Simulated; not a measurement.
# B3LYP/6-31G(d) (spherical functions) run of C5H8O2 (delta-valerolactone)

What is the electronic atomisation energy of C5H8O2 (delta-valerolactone) at B3LYP/6-31G* (spherical functions)? 

The results are computed with an electronic-structure code.

25 further runs of the same task are left out: 25 set aside as unsound or not needed. Runs told in other sessions of the task aren't counted.

## (1) The structure to begin with

C5H8O2 has 15 atoms, charge 0, and is taken as a singlet. As SMILES, `O=C1CCCCO1`. The shape is that of a PBE0-D4/def2-TZVP optimisation. This is one conformer, not always the lowest.

Bond lengths: O1–C2 1.198 Å, C2–C3 1.512 Å, C3–C4 1.519 Å, C4–C5 1.515 Å, C5–C6 1.508 Å, C2–O7 1.345 Å, C6–O7 1.430 Å, C3–H8 1.090 Å, C3–H9 1.096 Å, C4–H10 1.092 Å, C4–H11 1.096 Å, C5–H12 1.095 Å, C5–H13 1.093 Å, C6–H14 1.091 Å, C6–H15 1.096 Å. Some angles: O1–C2–C3 122.1°, O1–C2–O7 118.9°, C3–C2–O7 118.9°, C2–C3–C4 115.8°, C3–C4–C5 108.7°, C4–C5–C6 108.9°, C5–C6–O7 113.9°, C2–O7–C6 122.5°, C2–C3–H8 106.7°, C2–C3–H9 104.8°.

## (2) The energy at B3LYP/6-31G(d) (spherical functions)

The input, job.yaml:

```yaml
crystal:
  periodic: [false, false, false]
  atoms:
    - symbol: O
      position_ang: [-1.641450, -2.096770, 1.041390]
    - symbol: C
      position_ang: [-1.018270, -1.171200, 0.606410]
    - symbol: C
      position_ang: [0.493010, -1.137570, 0.628380]
    - symbol: C
      position_ang: [1.144100, -0.126960, -0.299830]
    - symbol: C
      position_ang: [0.390300, 1.183630, -0.196720]
    - symbol: C
      position_ang: [-1.048600, 0.951500, -0.583230]
    - symbol: O
      position_ang: [-1.685800, -0.094100, 0.154710]
    - symbol: H
      position_ang: [0.832150, -2.158440, 0.450330]
    - symbol: H
      position_ang: [0.752280, -0.908130, 1.668720]
    - symbol: H
      position_ang: [2.199320, -0.005860, -0.044760]
    - symbol: H
      position_ang: [1.107950, -0.486440, -1.334150]
    - symbol: H
      position_ang: [0.445590, 1.573400, 0.825580]
    - symbol: H
      position_ang: [0.810190, 1.945780, -0.858580]
    - symbol: H
      position_ang: [-1.664050, 1.835420, -0.411130]
    - symbol: H
      position_ang: [-1.116730, 0.695750, -1.647110]
basis:
  gaussian: {orbitals: 6-31G_st_-spherical.json}
hamiltonian: {xc: {name: B3LYP}}
accuracy: high
output: {orbitals: {seedname: orbitals}}
```

The basis set 6-31G* is read from a file made from the Basis Set Exchange's data (not shown).

The run is started by

```
$ dft run job.yaml --threads 1 --pin off --max-ram 3480MiB --events-out events.jsonl --progress --plain --runs-dir runs
```

The log of the run:

```text
Warning: RAYON_NUM_THREADS=1 ignored (pool sized by the plan → 1); use --threads N
Functional definition: B3LYP
  name "B3LYP"
  parameter a0 = 0.2
  parameter ax = 0.72
  parameter ac = 0.81
  exchange = (1 - a0 - ax)*slater_x + ax*b88_x + a0*exact_x
  correlation = (1 - ac)*vwn_rpa_c + ac*lyp_c
2892 factors; integrals over basis functions are off by at most 3.5e-9 eV
mean field evaluation 1: about -9400.4798 eV, gradient 6.5e1 eV
mean field evaluation 2: about -9392.9816 eV, gradient 9.1e1 eV
mean field evaluation 4: about -9409.1871 eV, gradient 5.1e0 eV
mean field evaluation 8: about -9409.5994 eV, gradient 1.2e0 eV
mean field evaluation 16: about -9409.6030 eV, gradient 2.5e-4 eV
mean field -9409.60303525 eV, -345.7965334873 hartree, gradient 5.6e-8 eV, S^2 0.000000; 0 other end points of the search recorded, 0 dependent functions left out
reference -9409.60307110 eV, -345.7965348050 hartree; 27, 27 occupied and 87, 87 virtual orbitals, 2892 factors
Total energy: -9409.60307110 eV, -345.7965348050 hartree
```

Run time: 18 s. Hardware: 1 thread of Arm Neoverse V1, shared host; peak memory 0.51 GiB.

## (3) The C atom

The input, in.yaml:

```yaml
crystal:
  periodic: [false, false, false]
  atoms:
    - {symbol: C, position_ang: [0.000000, 0.000000, 0.000000]}
basis:
  gaussian:
    orbitals: 6-31G_st_-spherical.json
magnetization:
  spin_polarized: true
  initial_magnetization: 2
hamiltonian:
  xc: {name: B3LYP}
accuracy: high
```

The basis set 6-31G* is read from a file made from the Basis Set Exchange's data (not shown).

The run is started by

```
$ dft run in.yaml --threads 1 --pin off --max-ram 3480MiB --events-out events.jsonl --progress --plain --runs-dir runs
```

The log of the run, cut to the lines that bear on the results:

```text
Warning: RAYON_NUM_THREADS=1 ignored (pool sized by the plan → 1); use --threads N
[... 7 set-up lines as earlier in the session ...]
96 factors; integrals over basis functions are off by at most 1.1e-9 eV
mean field evaluation 1: about -1029.7320 eV, gradient 3.6e0 eV
mean field evaluation 2: about -1029.7994 eV, gradient 1.0e0 eV
mean field evaluation 4: about -1029.8062 eV, gradient 2.3e-1 eV
mean field evaluation 8: about -1029.8066 eV, gradient 6.7e-6 eV
mean field -1029.80656969 eV, -37.8446934081 hartree, gradient 9.8e-9 eV, S^2 2.001951; 0 other end points of the search recorded, 0 dependent functions left out
reference -1029.80658741 eV, -37.8446940593 hartree; 4, 2 occupied and 10, 12 virtual orbitals, 96 factors
Total energy: -1029.80658741 eV, -37.8446940593 hartree
```

Wall time 0.32 s (1 thread of Arm Neoverse V1, shared host).

## (4) The H atom at the same level

The input, job.yaml:

```yaml
crystal:
  periodic: [false, false, false]
  atoms:
    - {symbol: H, position_ang: [0.000000, 0.000000, 0.000000]}
basis:
  gaussian:
    orbitals: "6-31G*"
magnetization:
  spin_polarized: true
  initial_magnetization: 1
hamiltonian:
  xc: {name: B3LYP}
accuracy: high
```

Run the same way, it converges to -0.50027 Eh (log not shown).

## (5) The O atom at the same level

The input, job.yaml:

```yaml
crystal:
  periodic: [false, false, false]
  atoms:
    - {symbol: O, position_ang: [0.000000, 0.000000, 0.000000]}
basis:
  gaussian:
    orbitals: 6-31G_st_-spherical.json
magnetization:
  spin_polarized: true
  initial_magnetization: 2
hamiltonian:
  xc: {name: B3LYP}
accuracy: high
```

The basis set 6-31G* is read from a file made from the Basis Set Exchange's data (not shown).

Run the same way, it converges to -75.05940 Eh (log not shown).

## (6) Summary of results

At B3LYP/6-31G* (spherical functions):

| quantity | value |
| --- | --- |
| molecule: total energy | -345.79653 Eh |
| molecule: HOMO energy | -6.99 eV |
| molecule: LUMO energy | 0.44 eV |
| molecule: HOMO–LUMO gap | 7.43 eV |
| C atom: total energy | -37.84469 Eh |
| C atom: ⟨S²⟩ | 2.002 |
| H atom: total energy | -0.50027 Eh |
| H atom: ⟨S²⟩ | 0.750 |
| O atom: total energy | -75.05940 Eh |
| O atom: ⟨S²⟩ | 2.002 |
| electronic atomisation energy | 66.724 eV |

In words: Taking the molecule apart into free atoms costs 66.72 eV (1539 kcal/mol), before zero-point energy and without spin-orbit coupling.
